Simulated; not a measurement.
# Si63O defect cell: levels of theory

The task, for Si63O defect cell: compare levels of theory; the runs are relaxing the atoms and single point.

Program: an electronic-structure code. Level of theory: DFT PBE, scalar-relativistic, plane waves, PAW, and further levels as typed in the inputs. These are calculated values, not measurements.

## (1) The system as given

Symmetry: P1, No. 1, triclinic system. Conventional cell: a = 10.862 Å, b = 10.862 Å, c = 10.862 Å, α = 90.00°, β = 90.00°, γ = 90.00°. Around O (site symmetry 1) lie 2 Si at 1.95 to 2.08 Å. Si (site symmetry 1) has 4 Si at 2.31 to 2.40 Å as nearest neighbours. Si (site symmetry 1) has 4 Si at 2.33 to 2.40 Å as nearest neighbours. Si (site symmetry 1) is surrounded by 4 Si at 2.30 to 2.34 Å. Si (site symmetry 1) has 4 Si at 2.23 to 2.39 Å as nearest neighbours. Si (site symmetry 1) has 4 Si at 2.34 to 2.42 Å as nearest neighbours. Around Si (site symmetry 1) lie 4 Si at 2.34 to 2.39 Å. Only part of the 64 independent sites is listed.

As a file:

```cif
data_structure
_symmetry_space_group_name_H-M 'P1'
_symmetry_Int_Tables_number 1
_cell_length_a 10.8620
_cell_length_b 10.8620
_cell_length_c 10.8620
_cell_angle_alpha 90.000
_cell_angle_beta 90.000
_cell_angle_gamma 90.000
_cell_volume 1281.53
loop_
_atom_site_label
_atom_site_type_symbol
_atom_site_symmetry_multiplicity
_atom_site_Wyckoff_symbol
_atom_site_fract_x
_atom_site_fract_y
_atom_site_fract_z
_atom_site_occupancy
O1 O 1 a 0.06997 0.99909 0.00671 1
Si1 Si 1 a 0.99930 0.25030 0.25437 1
Si2 Si 1 a 0.24749 0.99837 0.25052 1
Si3 Si 1 a 0.24909 0.24671 0.99943 1
Si4 Si 1 a 0.12401 0.12667 0.12040 1
Si5 Si 1 a 0.12307 0.37818 0.38013 1
Si6 Si 1 a 0.37083 0.12678 0.37229 1
Si7 Si 1 a 0.37263 0.37259 0.12383 1
Si8 Si 1 a 0.00275 0.00197 0.50016 1
Si9 Si 1 a 0.99900 0.25001 0.74971 1
Si10 Si 1 a 0.25219 0.99826 0.74998 1
Si11 Si 1 a 0.24972 0.24986 0.50069 1
Si12 Si 1 a 0.12555 0.12869 0.62476 1
Si13 Si 1 a 0.12931 0.37416 0.87368 1
Si14 Si 1 a 0.37528 0.12598 0.87574 1
Si15 Si 1 a 0.37857 0.37815 0.62637 1
Si16 Si 1 a 0.99907 0.49972 0.00390 1
Si17 Si 1 a 0.00061 0.74638 0.24810 1
Si18 Si 1 a 0.24840 0.50318 0.24970 1
Si19 Si 1 a 0.25624 0.75181 0.00034 1
Si20 Si 1 a 0.12380 0.62769 0.12434 1
Si21 Si 1 a 0.12272 0.87657 0.37504 1
Si22 Si 1 a 0.37828 0.62480 0.36710 1
Si23 Si 1 a 0.37718 0.86981 0.12925 1
Si24 Si 1 a 0.00503 0.49882 0.49678 1
Si25 Si 1 a 0.99614 0.75241 0.74944 1
Si26 Si 1 a 0.24835 0.49933 0.75577 1
Si27 Si 1 a 0.25096 0.75206 0.50215 1
Si28 Si 1 a 0.12781 0.62793 0.62304 1
Si29 Si 1 a 0.12441 0.87290 0.87304 1
Si30 Si 1 a 0.37815 0.62361 0.87478 1
Si31 Si 1 a 0.37309 0.87336 0.62718 1
Si32 Si 1 a 0.49877 0.99867 0.00136 1
Si33 Si 1 a 0.50138 0.25219 0.25047 1
Si34 Si 1 a 0.74516 0.00174 0.25138 1
Si35 Si 1 a 0.75281 0.24766 0.00696 1
Si36 Si 1 a 0.62160 0.12701 0.12513 1
Si37 Si 1 a 0.62365 0.37725 0.37422 1
Si38 Si 1 a 0.86855 0.12178 0.37626 1
Si39 Si 1 a 0.88118 0.37091 0.12495 1
Si40 Si 1 a 0.50401 0.00168 0.49896 1
Si41 Si 1 a 0.49607 0.24508 0.74793 1
Si42 Si 1 a 0.74898 0.99379 0.74532 1
Si43 Si 1 a 0.75084 0.24887 0.49792 1
Si44 Si 1 a 0.62387 0.12276 0.62756 1
Si45 Si 1 a 0.62953 0.38073 0.87696 1
Si46 Si 1 a 0.87706 0.12904 0.87980 1
Si47 Si 1 a 0.87905 0.37835 0.62325 1
Si48 Si 1 a 0.49558 0.50242 0.99974 1
Si49 Si 1 a 0.49985 0.74754 0.24641 1
Si50 Si 1 a 0.75387 0.50128 0.24706 1
Si51 Si 1 a 0.75108 0.75084 0.00144 1
Si52 Si 1 a 0.63117 0.62490 0.12147 1
Si53 Si 1 a 0.62510 0.87321 0.37652 1
Si54 Si 1 a 0.87558 0.62596 0.37343 1
Si55 Si 1 a 0.87614 0.87359 0.12643 1
Si56 Si 1 a 0.49917 0.49691 0.50138 1
Si57 Si 1 a 0.49805 0.75399 0.75122 1
Si58 Si 1 a 0.75129 0.50028 0.74984 1
Si59 Si 1 a 0.74341 0.75338 0.49775 1
Si60 Si 1 a 0.62764 0.62324 0.62460 1
Si61 Si 1 a 0.62438 0.87213 0.87453 1
Si62 Si 1 a 0.87632 0.62386 0.87151 1
Si63 Si 1 a 0.87342 0.87569 0.62817 1
```

## (2) Relaxing the atoms: Si63O defect cell, no spin

File input.yaml:

```yaml
crystal:
  lattice:
    - [10.862, 0.0, 0.0]
    - [0.0, 10.862, 0.0]
    - [0.0, 0.0, 10.862]
  atoms:
    - { symbol: O, position: [0.069968636, -0.0009138377, 0.0067136011] }
    - { symbol: Si, position: [-0.0006962589, 0.2503027339, 0.2543706899] }
    - { symbol: Si, position: [0.2474887707, -0.0016340545, 0.2505181455] }
    - { symbol: Si, position: [0.2490889248, 0.2467056768, -0.000565853] }
    - { symbol: Si, position: [0.1240089423, 0.1266667417, 0.1204019834] }
    - { symbol: Si, position: [0.1230661599, 0.3781800525, 0.3801298039] }
    - { symbol: Si, position: [0.3708262395, 0.1267810187, 0.3722916372] }
    - { symbol: Si, position: [0.3726334382, 0.3725919374, 0.1238330659] }
    - { symbol: Si, position: [0.0027520894, 0.0019676522, 0.5001633518] }
    - { symbol: Si, position: [-0.0010034364, 0.2500090835, 0.7497074284] }
    - { symbol: Si, position: [0.2521903516, -0.0017443518, 0.7499828901] }
    - { symbol: Si, position: [0.2497208591, 0.249855529, 0.5006883198] }
    - { symbol: Si, position: [0.1255459218, 0.128686748, 0.6247600563] }
    - { symbol: Si, position: [0.1293128309, 0.3741552577, 0.8736805429] }
    - { symbol: Si, position: [0.375278231, 0.1259816934, 0.8757446485] }
    - { symbol: Si, position: [0.3785683025, 0.3781467768, 0.626365606] }
    - { symbol: Si, position: [-0.0009289346, 0.499722111, 0.0039036955] }
    - { symbol: Si, position: [0.0006110867, 0.7463797465, 0.2480954744] }
    - { symbol: Si, position: [0.2484049533, 0.5031823, 0.2497040214] }
    - { symbol: Si, position: [0.2562422393, 0.751813532, 0.0003447068] }
    - { symbol: Si, position: [0.1237966196, 0.6276850837, 0.1243351745] }
    - { symbol: Si, position: [0.1227238351, 0.8765691384, 0.3750352375] }
    - { symbol: Si, position: [0.3782840933, 0.624796741, 0.367101764] }
    - { symbol: Si, position: [0.3771801687, 0.8698138256, 0.1292499249] }
    - { symbol: Si, position: [0.0050304679, 0.4988205725, 0.4967831838] }
    - { symbol: Si, position: [-0.0038586099, 0.7524102043, 0.7494417653] }
    - { symbol: Si, position: [0.2483473764, 0.4993276937, 0.7557683153] }
    - { symbol: Si, position: [0.2509581642, 0.7520596399, 0.5021457584] }
    - { symbol: Si, position: [0.1278128, 0.6279313702, 0.6230377469] }
    - { symbol: Si, position: [0.124405668, 0.8728988391, 0.8730358224] }
    - { symbol: Si, position: [0.3781527557, 0.6236141902, 0.8747813901] }
    - { symbol: Si, position: [0.3730864675, 0.8733610677, 0.627177052] }
    - { symbol: Si, position: [0.498769757, -0.0013315785, 0.0013631679] }
    - { symbol: Si, position: [0.5013823071, 0.2521886097, 0.2504716381] }
    - { symbol: Si, position: [0.745156304, 0.0017408299, 0.2513763466] }
    - { symbol: Si, position: [0.752812017, 0.2476621195, 0.0069622748] }
    - { symbol: Si, position: [0.6215962453, 0.1270077884, 0.1251269248] }
    - { symbol: Si, position: [0.6236545775, 0.3772540942, 0.3742227119] }
    - { symbol: Si, position: [0.868549194, 0.1217760676, 0.376264016] }
    - { symbol: Si, position: [0.8811810871, 0.3709088772, 0.1249531983] }
    - { symbol: Si, position: [0.5040068133, 0.0016761287, 0.4989625644] }
    - { symbol: Si, position: [0.4960727549, 0.2450805985, 0.7479343423] }
    - { symbol: Si, position: [0.7489824815, -0.0062118895, 0.7453222011] }
    - { symbol: Si, position: [0.7508386535, 0.2488703949, 0.4979152166] }
    - { symbol: Si, position: [0.6238744637, 0.1227555936, 0.6275617277] }
    - { symbol: Si, position: [0.6295294257, 0.380727165, 0.8769604065] }
    - { symbol: Si, position: [0.8770635774, 0.129040956, 0.8798014605] }
    - { symbol: Si, position: [0.879046782, 0.3783482326, 0.6232471391] }
    - { symbol: Si, position: [0.495581757, 0.5024226279, -0.0002591579] }
    - { symbol: Si, position: [0.4998462409, 0.747543489, 0.2464068732] }
    - { symbol: Si, position: [0.7538726753, 0.5012845728, 0.2470584627] }
    - { symbol: Si, position: [0.7510783114, 0.7508440439, 0.0014413077] }
    - { symbol: Si, position: [0.6311681205, 0.6249041555, 0.1214657802] }
    - { symbol: Si, position: [0.6251009279, 0.8732148133, 0.3765151017] }
    - { symbol: Si, position: [0.8755815019, 0.6259570109, 0.3734338487] }
    - { symbol: Si, position: [0.8761425487, 0.8735907124, 0.1264286301] }
    - { symbol: Si, position: [0.4991686472, 0.4969110483, 0.5013768835] }
    - { symbol: Si, position: [0.4980498236, 0.7539878874, 0.7512234108] }
    - { symbol: Si, position: [0.7512917655, 0.5002799064, 0.7498360744] }
    - { symbol: Si, position: [0.7434081263, 0.7533755401, 0.4977520383] }
    - { symbol: Si, position: [0.6276411209, 0.6232364835, 0.624604696] }
    - { symbol: Si, position: [0.6243808051, 0.8721317568, 0.874525753] }
    - { symbol: Si, position: [0.8763156311, 0.6238560718, 0.8715087] }
    - { symbol: Si, position: [0.8734168232, 0.875689976, 0.628168483] }
  symmetry: { detect: false }
scf:
  occupations: { method: fixed }
output:
  forces: true
  stress: false
  eigenvalues: true
  efg: {}
kpoints:
  mp_grid: { grid: [2, 2, 2], shift: [0.5, 0.5, 0.5] }
hamiltonian:
  xc: pbe
relax:
  f_tol: 0.01
  max_steps: 120
```

The run is started by

```console
$ dft run input.yaml --threads 8 --pin off --max-ram 24576MiB --backend cpu --events-out ev --progress --plain --runs-dir out
```

The log of the run:

```text
Warning: RAYON_NUM_THREADS=8 ignored (pool sized by the plan → 8); use --threads N
Engine: dft, x86_64-unknown-linux-gnu
Pseudopotentials: kind: paw
Pseudopotential: O, paw, valence charge 6, recommended cutoff 420 eV (normal), O.paw
Pseudopotential: Si, paw, valence charge 4, recommended cutoff 420 eV (normal), Si.paw
Functional definition: PBE
  parameter kappa = 0.804
  parameter beta = 0.06672455060314922
  exchange = pbe_x(kappa = kappa, mu = beta*pi^2/3)
  correlation = pbe_c(beta = beta)
Crystal: 64 atoms, lattice volume = 1281.532 Å³
Basis set: ecut = 420 eV, 25173 PW (Γ), exchange–correlation on 150×150×150 points (8 copies of the dense FFT grid, shifted against one another)
Bands: 193, of which v1, the nominal top of the filled ones, is band 129 counted from 1 (128 counted from 0)
Symmetry: 1 space group operations
k-points: 4 of 8 (time reversal used)
Non-local potential: O, projectors of the file, l = 0: 2, l = 1: 2, l = 2: 1
Non-local potential: Si, projectors of the file, l = 0: 2, l = 1: 2, l = 2: 2
PAW form: soft (Blöchl's): semilocal exchange-correlation on the pseudo side does not see the compensation charge
PAW one-centre angular grid: O, 110 points (default); XC on 64 Gauss nodes
PAW one-centre angular grid: Si, 110 points (default); XC on 64 Gauss nodes
Initial density: superposition of atomic densities (neutral atoms: chi_scale 0, normalization atom), corrected by the library's trained network
Initial wavefunctions: pseudopotential atomic-orbital guess
Functional: x = pbe(κ = 0.804, μ = 0.2195149727645171), c = pbe(β = 0.06672455060314922)
SCF iter   1: F=—  HF=-40618.979772 eV  |F-HF|=—  |Δ(HF+E_count)|=         —  Δρ=2.15e-3  dr2=8.18e-2  ethr=1.77e-3  ⟨swp⟩=5.0  Hψ=2973  notcnv=0  defer=242
preconditioner: auto → Resta (q_TF=auto, 2.089 Å⁻¹)  ε∞=5.5  [insulator: Δε(μ)=0.462 eV  Ē_g=7.818 eV  n_scr=202 (ndim 8)  ℏωp=16.6 eV  f_vac=0.000  ε∞_Penn≈5.5]
SCF iter   2: F=—  HF=-40618.971575 eV  |F-HF|=—  |Δ(HF+E_count)|=   8.20e-3  Δρ=1.08e-3  dr2=1.52e-2  ethr=3.17e-5  ⟨swp⟩=2.0  Hψ=1292  notcnv=0  defer=248
SCF iter   3: F=—  HF=-40618.970718 eV  |F-HF|=—  |Δ(HF+E_count)|=   8.57e-4  Δρ=3.07e-4  dr2=1.55e-3  ethr=5.89e-6  ⟨swp⟩=3.0  Hψ=1066  notcnv=0  defer=248
SCF iter   4: F=—  HF=-40618.969978 eV  |F-HF|=—  |Δ(HF+E_count)|=   7.40e-4  Δρ=3.44e-4  dr2=1.63e-3  ethr=6.00e-7  ⟨swp⟩=2.0  Hψ=1058  notcnv=0  defer=246
SCF iter   5: F=—  HF=-40618.969768 eV  |F-HF|=—  |Δ(HF+E_count)|=   2.10e-4  Δρ=7.23e-5  dr2=7.99e-5  ethr=6.00e-7  ⟨swp⟩=2.0  Hψ=1058  notcnv=0  defer=243
SCF iter   6: F=—  HF=-40618.969775 eV  |F-HF|=—  |Δ(HF+E_count)|=   7.39e-6  Δρ=1.33e-5  dr2=4.69e-6  ethr=3.10e-8  ⟨swp⟩=2.0  Hψ=1054  notcnv=0  defer=246
SCF iter   7: F=-40618.969777 eV  HF=-40618.969777 eV  |F-HF|=2.61e-7  |Δ(HF+E_count)|=   1.91e-6  Δρ=4.84e-6  dr2=7.98e-7  ethr=9.69e-10  ⟨swp⟩=18.0  Hψ=5740  notcnv=0
SCF 1 converged in 7 iterations: F = -40618.969777 eV  dr2 = 7.98e-7
relax step   1: F+E_penalty+E_count = -40618.96977673 eV  Δ(F+E_penalty+E_count) = +0.000e0 eV  max|allowed force component| = 2.338e0 eV/Å  Δτ_max = 0.0000 Å  (7 SCF iters, dr2 threshold 2.50e-6 eV, accepted)
[... 11 lines left out ...]
relax step   2: F+E_penalty+E_count = -40620.68292530 eV  Δ(F+E_penalty+E_count) = -1.713e0 eV  max|allowed force component| = 1.109e0 eV/Å  Δτ_max = 0.1952 Å  (6 SCF iters, dr2 threshold 1.00e-4 eV, accepted)
[... 27 lines left out ...]
relax step   5: F+E_penalty+E_count = -40621.23392893 eV  Δ(F+E_penalty+E_count) = -7.953e-2 eV  max|allowed force component| = 2.614e-1 eV/Å  Δτ_max = 0.1947 Å  (6 SCF iters, dr2 threshold 1.00e-4 eV, accepted)
[... 42 lines left out ...]
relax step  10: F+E_penalty+E_count = -40621.30702067 eV  Δ(F+E_penalty+E_count) = -2.306e-3 eV  max|allowed force component| = 1.024e-2 eV/Å  Δτ_max = 0.0316 Å  (6 SCF iters, dr2 threshold 3.81e-7 eV, accepted)
[... 7 lines left out ...]
[... 234 lines left out ...]
    - { symbol: Si, position: [0.12201667854127393, 0.12466666993004409, 0.6281640251209606] }
    - { symbol: Si, position: [0.12201669357907693, 0.37200726203568035, 0.8755109028346917] }
    - { symbol: Si, position: [0.37983056360685563, 0.1280283302276214, 0.8721491883227283] }
    - { symbol: Si, position: [0.3730507782080724, 0.37583678007061666, 0.6243421296273224] }
    - { symbol: Si, position: [-0.0007388955923508166, 0.5000432830865131, 0.00013275730518139172] }
    - { symbol: Si, position: [-0.005971929350323627, 0.7634516997337062, 0.23672270573946597] }
    - { symbol: Si, position: [0.24615735120593363, 0.5015139097272604, 0.25025463980540213] }
    - { symbol: Si, position: [0.2542136933786651, 0.7482680079621093, 0.0030391784636151164] }
    - { symbol: Si, position: [0.12201743990226699, 0.6280758183362873, 0.12476111554240932] }
    - { symbol: Si, position: [0.12201720981728577, 0.8754179505611778, 0.3720950247826143] }
    - { symbol: Si, position: [0.3730536922493504, 0.6242521207375733, 0.37592511592033595] }
    - { symbol: Si, position: [0.37983133948321873, 0.8720594891932362, 0.12811962956224224] }
    - { symbol: Si, position: [0.0002588034195380146, 0.5000458935234675, 0.5001314695759957] }
    - { symbol: Si, position: [0.003437296088118769, 0.7643783568326087, 0.7644523953984111] }
    - { symbol: Si, position: [0.2461582757589927, 0.49857338056089495, 0.7500138477194856] }
    - { symbol: Si, position: [0.2461610864039645, 0.749924110136565, 0.49865950843293694] }
    - { symbol: Si, position: [0.12245517157063872, 0.6307677102391759, 0.6308611973121113] }
    - { symbol: Si, position: [0.13819302006419168, 0.8932795096609399, 0.8933745240311101] }
    - { symbol: Si, position: [0.3735228581367251, 0.6220343377986864, 0.8740239396628052] }
    - { symbol: Si, position: [0.37352606982566255, 0.8739289406741906, 0.622129157887096] }
    - { symbol: Si, position: [0.49930396356679646, 4.398556845436468e-5, 0.00013412663603079388] }
    - { symbol: Si, position: [0.4961422374704794, 0.25298281368638464, 0.2530794886870209] }
    - { symbol: Si, position: [0.7466101274511384, 0.0021026454119613424, 0.24835897934568887] }
    - { symbol: Si, position: [0.746608622004309, 0.24826822093217518, 0.002198861778301371] }
    - { symbol: Si, position: [0.6188821593987377, 0.12788271018194192, 0.12797588907652946] }
    - { symbol: Si, position: [0.625807192787602, 0.37571776578179, 0.37580614947043606] }
    - { symbol: Si, position: [0.8760948468042187, 0.12396131449341888, 0.37170707091750854] }
    - { symbol: Si, position: [0.8760942882896132, 0.3716213813414178, 0.12405040550235893] }
    - { symbol: Si, position: [0.5010333935164732, 4.077552605953008e-5, 0.5001370983722372] }
    - { symbol: Si, position: [0.5029425693551485, 0.25295464892394176, 0.7472229849376231] }
    - { symbol: Si, position: [0.7466109685088878, -0.002018296430548472, 0.7519080122243499] }
    - { symbol: Si, position: [0.752915014080256, 0.25000621999175454, 0.4986464177474935] }
    - { symbol: Si, position: [0.6269474874845142, 0.126157052584277, 0.6238863670183757] }
    - { symbol: Si, position: [0.6269458693192138, 0.37629263141764596, 0.8740235271028959] }
    - { symbol: Si, position: [0.8668308664407405, 0.10475598389021794, 0.8954322254491286] }
    - { symbol: Si, position: [0.8765669205164727, 0.37048589643858454, 0.6296932708644146] }
    - { symbol: Si, position: [0.5010353946378279, 0.5000447231939938, 0.00013288002268741812] }
    - { symbol: Si, position: [0.5029455756251292, 0.7471344687261404, 0.25304345042734283] }
    - { symbol: Si, position: [0.7529163299177856, 0.49855771307871627, 0.2500973012507826] }
    - { symbol: Si, position: [0.7466169380955678, 0.7518226600729753, -0.001922364425616308] }
    - { symbol: Si, position: [0.6269504217949178, 0.6237958278120083, 0.1262445598962609] }
    - { symbol: Si, position: [0.6269453902491963, 0.8739337150203613, 0.3763872020665856] }
    - { symbol: Si, position: [0.8765673514195215, 0.6295983330159577, 0.37058327371501365] }
    - { symbol: Si, position: [0.8668519459566113, 0.8953371990839514, 0.10486334538742083] }
    - { symbol: Si, position: [0.4996749533406881, 0.5000429303781275, 0.5001340038023209] }
    - { symbol: Si, position: [0.49614269120148385, 0.7470989270057725, 0.7471968059888563] }
    - { symbol: Si, position: [0.7529139806925241, 0.501532063379404, 0.750172300307004] }
    - { symbol: Si, position: [0.7529149538358197, 0.7500804649772534, 0.501620846497196] }
    - { symbol: Si, position: [0.6258054771561589, 0.6243714721442846, 0.6244609895637044] }
    - { symbol: Si, position: [0.6188855638642214, 0.8722035587508948, 0.8722956636365801] }
    - { symbol: Si, position: [0.8760958089721598, 0.6284685244117566, 0.8762197798280624] }
    - { symbol: Si, position: [0.8760959730160303, 0.8761303604754238, 0.6285547477744657] }
```

It took 2.1 min on 8 threads of Intel Xeon 6975P-C (Granite Rapids), shared host; peak memory 4.4 GiB.

Relaxation path:

| step | energy from step 1 (eV/cell) | largest force component (eV/Å) |
| --- | --- | --- |
| 1 | 0.0000 | 2.3379 |
| 2 | -1.7131 | 1.1093 |
| 3 | -2.0886 | 0.7341 |
| 4 | -2.1846 | 0.5935 |
| 5 | -2.2642 | 0.2614 |
| 6 | -2.2959 | 0.1038 |
| 7 | -2.3238 | 0.0764 |
| 8 | -2.3282 | 0.1398 |
| 9 | -2.3349 | 0.0523 |
| 10 | -2.3372 | 0.0102 |
| 11 | -2.3373 | 0.0038 |

Step 1 is the start.

[end of part 1 of 2]
